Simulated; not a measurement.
# NbCuS2 (NaFeO2 type): one cell, many starting occupations (series 2), part 2 of 4

DFT+U has many self-consistent solutions. How far apart do the states of NbCuS2 (NaFeO2 type) lie when only the starting occupations change? Cell and atoms stay fixed. This structure was made by substitution into a known type, so it needn't be the compound's stable form.

DFT PBE+U (U_eff = 8 eV on Nb d), plane waves, PAW.

**3. From atoms, default search**

Input file input.yaml:

```yaml
crystal:
  lattice:
    - [1.83799371, 1.06116616, 6.67261853]
    - [-1.83799371, 1.06116616, 6.67261853]
    - [0.0, -2.12233232, 6.67261853]
  atoms:
    - { symbol: Cu, position: [0.5, 0.5, 0.5] }
    - { symbol: Nb, position: [0.0, 0.0, 0.0], spin: 2.0 }
    - { symbol: S, position: [0.2667, 0.2667, 0.2667] }
    - { symbol: S, position: [0.7333, 0.7333, 0.7333] }
basis:
  ecutwfc: 420
  ecutrho_ratio: 4
kpoints:
  mp_grid: { grid: [6, 6, 6] }
hamiltonian:
  xc: pbe
  hubbard: { sites: [{ site: 1, l: d, u_eff: 8.0 }] }
scf:
  occupations: { method: gaussian, width: 0.05 }
output:
  forces: true
  stress: true
  eigenvalues: true
  populations: true
  hubbard: { sites: [{ site: 1, l: d }] }
  write_density: true
  write_potential: true
  elf: true
  volumetric_format: npy
magnetization:
  spin_polarized: true
```

Launch:

```sh
dft run input.yaml --threads 2 --pin off --max-ram 3072MiB --backend cpu --events-out ev --progress --plain --runs-dir out
```

What it wrote:

```text
Warning: RAYON_NUM_THREADS=2 ignored (pool sized by the plan → 2); use --threads N
basis.fft_grid_basis auto: the FFT boxes are laid along the combinations [[1, -1, 0], [0, 1, 0], [0, -1, 1]] of the cell's own vectors, 3.676, 7.002 and 3.676 Å long. The dense box has 25×48×25 points. Along the cell's own vectors, as sized, it would have 48×48×48, 3.69 times as many. Of the 12 symmetry operations that the crystal satisfies within crystal.symmetry.tolerance (time reversal apart; of a slab, those that keep its plane) the dense box along the cell's own vectors carries 12, and the one as laid loses 8 of those. basis.fft_grid_basis: typed keeps the cell's own vectors: state it where this run's energies or levels are differenced outside the engine with another run's, or held beside a run that keeps those vectors. Those combinations have planes normal to reciprocal vector 3, as the cell's own vectors have. Each planar average written beside output.write_density, output.write_potential has a row for each plane of the box: 25. The volumetric files lie along those combinations, not along the cell's own vectors: a cube or XSF file states them, and fields.json those of NumPy files.
Cu: projections on atomic orbitals take those of the free atom [Ne] 3s2 3p6 3d10 4s1, of charge +0.00 (hamiltonian.pseudopotentials.projection_atoms); the dataset's partial waves leave at most 2.0e-6 of an orbital's norm unspanned inside its sphere
Nb: projections on atomic orbitals take those of the free atom [Ar 3d10] 4s2 4p6 4d4 5s1, of charge +0.00 (hamiltonian.pseudopotentials.projection_atoms); the dataset's partial waves leave at most 4.9e-6 of an orbital's norm unspanned inside its sphere
S: projections on atomic orbitals take those of the free atom [Ne] 3s2 3p4, of charge +0.00 (hamiltonian.pseudopotentials.projection_atoms); the dataset's partial waves leave at most 1.6e-7 of an orbital's norm unspanned inside its sphere
Engine: dft, aarch64-unknown-linux-gnu
Pseudopotentials: kind: paw
Pseudopotential: Cu, paw, valence charge 19, recommended cutoff 420 eV (normal), Cu.paw
Pseudopotential: Nb, paw, valence charge 13, recommended cutoff 420 eV (normal), Nb.paw
Pseudopotential: S, paw, valence charge 6, recommended cutoff 420 eV (normal), S.paw
Functional definition: PBE
  parameter kappa = 0.804
  parameter beta = 0.06672455060314922
  exchange = pbe_x(kappa = kappa, mu = beta*pi^2/3)
  correlation = pbe_c(beta = beta)
Crystal: 4 atoms, lattice volume = 78.086 Å³
Basis set: ecut = 420 eV, 1529 PW (Γ), FFT grids on a1−a2, a2, −a2+a3, exchange–correlation on 50×96×50 points (8 copies of the dense FFT grid, shifted against one another)
Bands: 28, of which v1, the nominal top of the filled ones, is band 22 counted from 1 (21 counted from 0)
Symmetry: 12 space group operations
Space group: R-3m (ITA 166), of the structure as read, at distance tolerance 4.3e-5 Å
Magnetic group: BNS 166.97 (UNI 1327), of the structure as read, at distance tolerance 4.3e-5 Å
k-points: 32 of 216
Non-local potential: Cu, projectors of the file, l = 0: 3, l = 1: 2, l = 2: 3, l = 3: 1
Non-local potential: Nb, projectors of the file, l = 0: 3, l = 1: 2, l = 2: 2, l = 3: 1
Non-local potential: S, projectors of the file, l = 0: 2, l = 1: 2, l = 2: 2
PAW form: soft (Blöchl's): semilocal exchange-correlation on the pseudo side does not see the compensation charge
PAW one-centre angular grid: Cu, 590 points (default); XC on 64 Gauss nodes
PAW one-centre angular grid: Nb, 590 points (default); XC on 64 Gauss nodes
PAW one-centre angular grid: S, 110 points (default); XC on 64 Gauss nodes
Initial density: superposition of atomic densities (chi_scale 0.1, normalization cell, long waves kept (reshape's long-wave potential 0.11 eV rms))
Starting moments: Σ|m| = 2 μB on 1 of 4 sites
Initial wavefunctions: pseudopotential atomic-orbital guess
Functional: x = pbe(κ = 0.804, μ = 0.2195149727645171), c = pbe(β = 0.06672455060314922)
SCF iter   1: F=—  HF=-12976.975743 eV  |F-HF|=—  |Δ(HF+E_count)|=         —  Δρ=1.25e-1 (↑1.25e-1 ↓9.53e-2)  dr2=5.63e1  dr2_m=5.69e-1  M=2.970 μB ∫|m|=3.602 μB  β_m=1.00  ethr=3.10e-3  ⟨swp⟩=5.9  Hψ=7671  notcnv=0
preconditioner: auto → Kerker (q_TF=auto, 2.480 Å⁻¹)  [metal: Δε(μ)=0.001 eV  Ē_g=7.007 eV  σ=0.050 eV  W_gap=0.01  n_scr=22 (ndim 8)  ℏωp=22.2 eV  f_vac=0.000  D(μ)=19.26/eV (n_scr^D=398)]
spin=Collinear: Kerker preconditioning applied to the charge; magnetization (m = ρ↑ − ρ↓) channel mixes plain (no charge-response kernel on spin).
SCF iter   2: F=—  HF=-12977.401768 eV  |F-HF|=—  |Δ(HF+E_count)|=   4.26e-1  Δρ=8.12e-2 (↑8.12e-2 ↓5.59e-2)  dr2=7.52e0  dr2_m=2.86e-1  M=2.000 μB ∫|m|=2.903 μB  β_m=0.30  ethr=3.10e-3  ⟨swp⟩=3.0  Hψ=4934  notcnv=0  defer=61
SCF iter   3: F=—  HF=-12975.357704 eV  |F-HF|=—  |Δ(HF+E_count)|=    2.04e0  Δρ=2.04e-2 (↑1.79e-2 ↓2.04e-2)  dr2=2.45e0  dr2_m=5.31e-2  M=2.000 μB ∫|m|=3.270 μB  β_m=0.30  ethr=3.10e-3  ⟨swp⟩=2.1  Hψ=4028  notcnv=0  defer=84
SCF iter   4: F=—  HF=-12975.543970 eV  |F-HF|=—  |Δ(HF+E_count)|=   1.86e-1  Δρ=6.60e-2 (↑6.60e-2 ↓2.11e-2)  dr2=7.35e0  dr2_m=3.93e-1  M=2.052 μB ∫|m|=3.813 μB  β_m=1.00  ethr=3.10e-3  ⟨swp⟩=2.1  Hψ=4017  notcnv=0  defer=85
SCF iter   5: F=—  HF=-12975.166341 eV  |F-HF|=—  |Δ(HF+E_count)|=   3.78e-1  Δρ=4.19e-2 (↑4.19e-2 ↓1.82e-2)  dr2=4.78e-1  dr2_m=6.33e-1  M=2.000 μB ∫|m|=3.175 μB  β_m=0.30  ethr=3.10e-3  ⟨swp⟩=3.2  Hψ=2807  notcnv=0  defer=83
SCF iter   6: F=—  HF=-12975.264267 eV  |F-HF|=—  |Δ(HF+E_count)|=   9.79e-2  Δρ=1.69e-2 (↑6.28e-3 ↓1.69e-2)  dr2=4.32e-1  dr2_m=8.36e-2  M=2.000 μB ∫|m|=3.408 μB  β_m=1.00  ethr=1.09e-3  ⟨swp⟩=2.5  Hψ=2695  notcnv=0  defer=81
SCF iter   7: F=—  HF=-12975.312058 eV  |F-HF|=—  |Δ(HF+E_count)|=   4.78e-2  Δρ=8.65e-3 (↑2.03e-3 ↓8.65e-3)  dr2=6.52e-2  dr2_m=1.13e-2  M=2.000 μB ∫|m|=3.347 μB  β_m=0.30  ethr=9.82e-4  ⟨swp⟩=2.3  Hψ=2027  notcnv=0  defer=81
SCF iter   8: F=—  HF=-12975.357638 eV  |F-HF|=—  |Δ(HF+E_count)|=   4.56e-2  Δρ=6.99e-3 (↑4.00e-3 ↓6.99e-3)  dr2=8.60e-2  dr2_m=2.36e-3  M=2.000 μB ∫|m|=3.359 μB  β_m=0.30  ethr=1.48e-4  ⟨swp⟩=2.1  Hψ=2235  notcnv=0  defer=80
Mixer restart at iter 8: flushing history
spin-set hold released at iteration 8 (site moments contracting): the magnetisation degrees of freedom join the quasi-Newton model from the next iteration; the mixer history was flushed
SCF iter   9: F=—  HF=-12975.378974 eV  |F-HF|=—  |Δ(HF+E_count)|=   2.13e-2  Δρ=4.68e-3 (↑4.68e-3 ↓3.36e-3)  dr2=2.56e-3  dr2_m=1.11e-2  M=2.000 μB ∫|m|=3.304 μB  β_m=0.39  ethr=1.48e-4  ⟨swp⟩=2.1  Hψ=2431  notcnv=0  defer=79
[... 8 lines left out ...]
iter 18 did not close the SCF: its close was put off for a magnetic moment that had not settled (scf_convergence_deferred on its scf_iter line)
SCF iter  18: F=-12975.426218 eV  HF=-12975.426218 eV  |F-HF|=2.62e-8  |Δ(HF+E_count)|=   1.47e-6  Δρ=6.85e-6 (↑6.85e-6 ↓4.81e-6)  dr2=6.46e-8  dr2_m=1.17e-8  M=2.000 μB ∫|m|=3.270 μB  β_m=0.99  ethr=2.27e-10  ⟨swp⟩=10.5  Hψ=12978  notcnv=0
iter 19 did not close the SCF: its close was put off for a magnetic moment that had not settled (scf_convergence_deferred on its scf_iter line)
SCF iter  19: F=-12975.426218 eV  HF=-12975.426218 eV  |F-HF|=4.41e-8  |Δ(HF+E_count)|=   1.15e-7  Δρ=8.79e-6 (↑8.79e-6 ↓1.33e-6)  dr2=6.69e-8  dr2_m=1.10e-8  M=2.000 μB ∫|m|=3.270 μB  β_m=1.00  ethr=1.47e-10  ⟨swp⟩=5.8  Hψ=10351  notcnv=0
SCF iter  20: F=-12975.426218 eV  HF=-12975.426218 eV  |F-HF|=4.91e-11  |Δ(HF+E_count)|=   1.96e-9  Δρ=8.81e-7 (↑8.81e-7 ↓2.62e-7)  dr2=8.77e-10  dr2_m=1.32e-10  M=2.000 μB ∫|m|=3.270 μB  ethr=1.47e-10  ⟨swp⟩=5.6  Hψ=9595  notcnv=0
SCF 1 converged in 20 iterations: F = -12975.426218 eV  dr2 = 8.77e-10
Symmetry: 4 space group operations
k-points: 68 of 216
Initial density: read from a saved state, or passed on in memory by an earlier SCF of this step, an earlier step, the calling program or the single point that the run made first
Starting moments: Σ|m| = 2 μB on 1 of 4 sites; this step starts from the density that it was given
Initial wavefunctions: those read from a saved state, or passed on in memory by an earlier step or the calling program
iter 1 solved again at ethr=1.99e-12 eV; its pass at ethr=2.27e-6 eV (dr2=8.77e-10 eV) is discarded
SCF iter   1: F=—  HF=-12975.426218 eV  |F-HF|=—  |Δ(HF+E_count)|=         —  Δρ=8.81e-7 (↑8.81e-7 ↓2.62e-7)  dr2=8.77e-10  dr2_m=1.32e-10  M=2.000 μB ∫|m|=3.270 μB  ethr=1.99e-12  ⟨swp⟩=1.0  Hψ=19151  notcnv=0
preconditioner: auto → Kerker (q_TF=auto, 2.480 Å⁻¹)  [metal: Δε(μ)=0.009 eV  Ē_g=8.224 eV  σ=0.050 eV  W_gap=0.10  n_scr=22 (ndim 8)  ℏωp=22.2 eV  f_vac=0.003  D(μ)=2.57/eV (n_scr^D=22)]
spin=Collinear: Kerker preconditioning applied to the charge; magnetization (m = ρ↑ − ρ↓) channel mixes plain (no charge-response kernel on spin).
SCF iter   2: F=—  HF=-12975.426218 eV  |F-HF|=—  |Δ(HF+E_count)|=   2.06e-8  Δρ=3.55e-5 (↑3.55e-5 ↓1.85e-5)  dr2=3.61e-6  dr2_m=7.03e-8  M=2.000 μB ∫|m|=3.270 μB  ethr=2.27e-6  ⟨swp⟩=1.0  Hψ=13898  notcnv=0
SCF iter   3: F=—  HF=-12975.426218 eV  |F-HF|=—  |Δ(HF+E_count)|=   2.76e-8  Δρ=3.60e-6 (↑3.60e-6 ↓1.25e-6)  dr2=5.32e-8  dr2_m=1.63e-9  M=2.000 μB ∫|m|=3.270 μB  ethr=2.27e-10  ⟨swp⟩=1.1  Hψ=8170  notcnv=0
SCF iter   4: F=-12975.426218 eV  HF=-12975.426218 eV  |F-HF|=3.71e-10  |Δ(HF+E_count)|=   6.46e-9  Δρ=6.03e-7 (↑6.03e-7 ↓1.47e-7)  dr2=3.92e-10  dr2_m=4.22e-11  M=2.000 μB ∫|m|=3.270 μB  ethr=1.33e-10  ⟨swp⟩=1.0  Hψ=8160  notcnv=0
an SCF along what the orbitals of the run's state read of its open shells (or to have them read: on a GPU, or by another smearing), with 8 of the crystal's symmetry operations given up (68 k-points in place of 32), reached no lower state that the run goes on to. This is no proof of a minimum
the search or the solves at the SCF's close seem to have found levels that the self-consistency loop had missed (the run counts 1). By its estimate they hold under 1e-12 electrons; where the run keeps them, the occupations were computed again with them
SCF converged after 20 iterations
Magnetization: 2.0000 μB (23.0000 up, 21.0000 down)
Absolute magnetization: 3.2684 μB (∫|ρ↑−ρ↓|, with the PAW one-centre terms)
Spin contamination: 0.5535 ħ² per cell (⟨S²⟩ above its minimum at these occupations)
Per-site moments (μB) at R_I (Å): [(-0.12438934818727974, 1.203631727010887), (1.6664703673170582, 1.0340073826874052), (-0.2145220299043495, 1.0340073826874052), (-0.21452202990434913, 1.0340073826874054)]
Free energy (F): -12975.426218 eV
Harris-Foulkes:  -12975.426218 eV  (|F-HF|=4.91e-11)
Internal energy: -12975.423001 eV  (E = F + TS)
E sigma→0 (E₀):  -12975.424609 eV
Entropy (-TS):   -0.003217 eV (-0.804 meV/atom)
Fermi energy:    8.892867 eV
--- Per-component energies (eV) ---
  E_band       = -624.104818
  E_kinetic    = 911.918560
  E_local      = -6706.832474  (includes V_loc(G=0)·N_el)
  E_nonlocal   = 588.968628
  E_hartree    = 2844.566637
  E_xc         = -456.188739
  E_vxc        = -499.037352  (∫ρ·V_xc dr)
  E_hubbard    = 5.041070  (on-site DFT+U / exact-exchange correction)
  E_vhub       = -5.779957  (the Hubbard potential's part of the band-sum identity)
  E_paw        = -5955.364256  (= ΣΔE_a)
  E_vpaw       = -602.477951  (= ΣTr[D̂ρ^β])
  E_aug_tail   = 0.000291  (compensation charges beyond the density's cutoff)
  E_ewald      = -4207.532718
  E_smearing   = -0.003217  (= −TS)
  E_closure    = -0.000000  (closes the sum)
  Σ components = -12975.426218   (vs F -12975.426218, Δ=0.00e0)
--- Forces (eV/Å), atoms counted from 1 ---
  atom   1  Cu     0.00000000     0.00000000     0.00000000
  atom   2  Nb     0.00000000     0.00000000     0.00000000
  atom   3  S     -0.00000000     0.00000000    -2.87934142
  atom   4  S      0.00000000    -0.00000000     2.87934142
  max |Σ_I F_I| component: 6.94e-18 eV/Å
--- Stress (GPa, compression-positive) ---
        9.795544       0.000000       0.000000
        0.000000       9.795544       0.000000
        0.000000       0.000000       1.500724
  P = ⅓ Tr σ = 7.0306 GPa (70.306 kbar)
--- Band table (eV; the first three rows and the last of 64) ---
  k-point 0 ↑: bands = ["-101.8751", "-59.3083", "-59.3083", "-59.2800", "-45.4958", "-21.7641", "-21.6726", "-21.6726", "-4.2817", "-2.7821", "2.4412", "4.7091", "4.7091", "7.2674", "7.3243", "7.3243", "7.6777", "7.9175", "7.9175", "8.0745", "8.0745", "8.2375", "8.4586", "8.4586", "10.9160", "13.9294", "14.3283", "14.3283"]
  k-point 1 ↑: bands = ["-101.8747", "-59.3084", "-59.3083", "-59.2800", "-45.4900", "-21.7560", "-21.7170", "-21.6823", "-3.9844", "-2.7383", "2.8613", "4.0798", "5.0935", "6.3971", "6.8393", "7.2744", "7.3688", "7.8610", "7.8985", "7.9175", "8.0739", "8.4740", "8.7153", "8.9960", "11.5201", "13.2223", "14.0136", "15.2042"]
  k-point 2 ↑: bands = ["-101.8741", "-59.3088", "-59.3084", "-59.2800", "-45.4843", "-21.8010", "-21.7396", "-21.7012", "-3.3113", "-2.6904", "2.9847", "4.1252", "5.1388", "6.0011", "6.2913", "6.5981", "7.5442", "7.8035", "7.8133", "7.9876", "8.0542", "8.4857", "8.9657", "9.0321", "11.3046", "13.9066", "14.4345", "14.7594"]
  k-point 31 ↓: bands = ["-102.0611", "-59.4920", "-59.4920", "-59.4570", "-44.1585", "-20.2629", "-20.1412", "-20.1412", "-4.2223", "-3.1859", "5.3062", "5.4256", "6.5375", "6.5375", "7.2589", "7.2589", "7.6944", "7.7699", "7.7699", "8.6791", "8.6791", "12.1597", "14.1109", "14.1155", "14.1155", "14.9198", "15.2824", "15.2824"]
Occupation matrices written to <dir>
--- Löwdin populations: 4 sites ---
  site symbol       q [e]    m [muB]
     0     Cu     18.4139    -0.0583
     1     Nb     12.4970     2.7126
     2      S      6.4563    -0.3494
     3      S      6.4563    -0.3494
  spilling = 0.004013 (of n_electrons = 44.000000)
--- Occupation matrices: 1 shell (run DFT+U table (all-electron-ortho-atomic); ε = 9.77e-4) ---
  Nb1 d_4D: site group D3d (-3m)
  Nb1 d_4D up     Tr n = 3.3116  λ = 0.321 0.321 0.880 0.894 0.894  [2× xz 0.35 (Eg 1.00) Eg(1.00) | z2 1.00 (T2g 1.00) A1g(1.00) | 2× x2-y2 0.35 (T2g 1.00) Eg(1.00)]
  Nb1 d_4D dn     Tr n = 0.6540  λ = 0.055 0.061 0.061 0.238 0.238  [z2 1.00 (T2g 1.00) A1g(1.00) | 2× x2-y2 0.31 (T2g 1.00) Eg(1.00) | 2× xz 0.31 (Eg 1.00) Eg(1.00)]
  Tr n, λ and their labels are of the run-group-symmetrised matrices; stabiliser: 12 of 24 elements of G0×{1,Θ} (closed), max defect 3.1e-15 at τ = 2.1e-4
```

Run time: 1.7 min. Hardware: 2 threads of Arm Neoverse N1, shared host; peak memory 0.99 GiB.

Result: no gap, pressure 7.0 GPa, moments in spheres Cu -0.12; Nb 1.67; S -0.21 μB, largest force component 2.88 eV/Å, 12 symmetry operations imposed.

How the shells are filled (orbitals counted by the eigenvalues of the occupation matrices):

```
         shell  channel  electrons  over 0.8  0.2 to 0.8  under 0.2
Nb 4d (atom 2)       up       3.31         3           2          0
Nb 4d (atom 2)     down       0.65         0           2          3
```

Axes a, b and c in the maps are those of this run's conventional cell (a, b, c = 3.676, 3.676, 20.018 Å).

Density in a lattice plane of the grid's cell (edges 3.68 and 20.02 Å, at 0.000 of the third edge), which holds Cu and Nb and S.

Ten even steps from '0' (0.02 e/Å³) to '9' (64.44 e/Å³):
```
000000
000000
000000
000000
000000
000000
000000
000000
000000
900000
000000
000000
000000
000000
000000
000000
000000
000000
000000
000000
```
Columns run along the first of these edges and rows up along the second, over one cell in 6 and 20 even steps from the bottom left corner. Atoms in the plane (fractional): Cu at (0.00, 0.50), Nb at (0.00, 0.00), S at (0.00, 0.27), S at (0.00, 0.73).

ELF in the same plane.

Ten even steps from '0' (0.03) to '9' (0.91):
```
515751
014641
000000
640004
296069
782228
011111
016861
101410
920002
101410
016861
011111
782228
296069
640004
000000
014641
515751
081118
```
Columns run along the first of these edges and rows up along the second, over one cell in 6 and 20 even steps from the bottom left corner. Atoms in the plane (fractional): Cu at (0.00, 0.50), Nb at (0.00, 0.00), S at (0.00, 0.27), S at (0.00, 0.73).

Both are smooth fields of the valence electrons: close to the nuclei they are not physical.

Spin density (up less down) in a lattice plane of the grid's cell (edges 3.68 and 20.02 Å, at 0.000 of the third edge), which holds Cu and Nb and S.

Ten even steps from '0' (-0.63 e/Å³) to '9' (0.51 e/Å³):
```
865556
555555
555555
555555
555555
455655
556665
555555
555555
055555
555555
555555
556665
455655
555555
555555
555555
555555
865556
996569
```
Columns run along the first of these edges and rows up along the second, over one cell in 6 and 20 even steps from the bottom left corner. Atoms in the plane (fractional): Cu at (0.00, 0.50), Nb at (0.00, 0.00), S at (0.00, 0.27), S at (0.00, 0.73).

Outside the cores ELF peaks at 0.88 in the shell around S, 0.8 Å from S; 0.87 beside S, off the lines to its neighbours, 0.8 Å from S.

(Part 2 of 4 ends here.)
